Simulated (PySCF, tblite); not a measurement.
# C₆H₁₄P−: geometry, infrared bands and NMR shifts

What infrared bands and NMR shifts should C₆H₁₄P− (`CCC[P-]C(C)C`) show?

Computed with tblite 0.8.0 and PySCF 2.14.0, with density-fitted response routines of our own, on a single molecule in the gas phase. Atoms are numbered from 0 throughout.

## (1) The starting structure

21 atoms, charge -1, multiplicity 1; geometry from: force field or distance geometry start.

Bonds of the start (Å): C0–C1 1.53, C1–C2 1.49, C2–P3 1.80, P3–C4 1.81, C4–C5 1.51, C4–C6 1.51, C0–H7 1.11, C0–H8 1.11, C0–H9 1.09, C1–H10 1.11, C1–H11 1.13, C2–H12 1.12, C2–H13 1.10, C4–H14 1.11, C5–H15 1.11, C5–H16 1.12, C5–H17 1.10, C6–H18 1.11, C6–H19 1.09, C6–H20 1.12.

## (2) Relaxing the molecule with GFN2-xTB

What the job is given:

```
{"job": {"kind": "relax", "xc": "GFN2-xTB", "basis": "xTB"}, "charge": -1, "multiplicity": 1}
C      3.415400     0.370600     0.118900
C      2.115100    -0.432900     0.182500
C      1.179400     0.231400    -0.771300
P     -0.417300    -0.606000    -0.815300
C     -1.624900     0.084900     0.348900
C     -2.212400    -1.042700     1.165500
C     -2.778600     0.698200    -0.410600
H      3.485900     0.748000    -0.922400
H      3.285900     1.263700     0.773700
H      4.298800    -0.200200     0.387100
H      1.671200    -0.452300     1.195600
H      2.363200    -1.488800    -0.126300
H      1.651700     0.120800    -1.777200
H      1.099300     1.312100    -0.556900
H     -1.179000     0.856900     1.013800
H     -3.287300    -0.830200     1.339000
H     -1.689300    -1.067100     2.151900
H     -2.120400    -1.974200     0.590400
H     -3.359600    -0.147700    -0.822300
H     -2.456100     1.343900    -1.228500
H     -3.450000     1.228400     0.318000
```

Command:

```bash
$ OMP_NUM_THREADS=1 python probes_run.py task.json out
```

The driver reads the jobs from task.json and runs them one after another.

**Question.** This job is followed by: GFN2-xTB harmonic vibrations, gas phase; GIAO PBE0/pcSseg-1 NMR shielding, non-relativistic, gas phase. What will the session give for the following? strongest single infrared mode (GFN2-xTB); zero-point energy (GFN2-xTB); 13C shifts against TMS (PBE0/pcSseg-1, means over atoms taken as alike); 1H shifts against TMS (PBE0/pcSseg-1, means over atoms taken as alike); 31P shifts against H3PO4 (PBE0/pcSseg-1).

The runs gave:

```
                                                               quantity                             value
                              strongest single infrared mode (GFN2-xTB)             2904 cm⁻¹, 333 km/mol
                                           zero-point energy (GFN2-xTB)                    115.9 kcal/mol
13C shifts against TMS (PBE0/pcSseg-1, means over atoms taken as alike)  41.7, 38.8, 37.6, 34.7, 19.8 ppm
 1H shifts against TMS (PBE0/pcSseg-1, means over atoms taken as alike)  1.95, 1.27, 1.25, 1.14, 0.84 ppm
                               31P shifts against H3PO4 (PBE0/pcSseg-1)                          12.0 ppm
```

What this shows: Relaxing lowered the energy by 0.864 eV in 119 steps; the close pair that moved most is P3–C4, from 1.814 to 1.902 Å. The lowest mode is imaginary (34i cm⁻¹), so the xTB geometry is not a minimum. The strongest single mode, at 2904 cm⁻¹, moves mainly H15 and H20. GFN2-xTB is a fitted tight-binding method: band positions and strengths are rough. Its intensities can rank the bands wrongly. At PBE0/pcSseg-1: The widest tensor belongs to P3: span 422 ppm, with a paramagnetic part of -662 ppm. At PBE0/pcSseg-1 the HOMO lies above zero (+1.34 eV), as often for anions in the gas phase: self-interaction error lifts it, or the electron is held by the finite basis alone; counter-ions and solvent are missing.

Cost: one of the runs behind this, the PBE0/pcSseg-1 NMR shielding run (21 atoms in its input), took 89 s of wall time on one thread (processor not recorded).
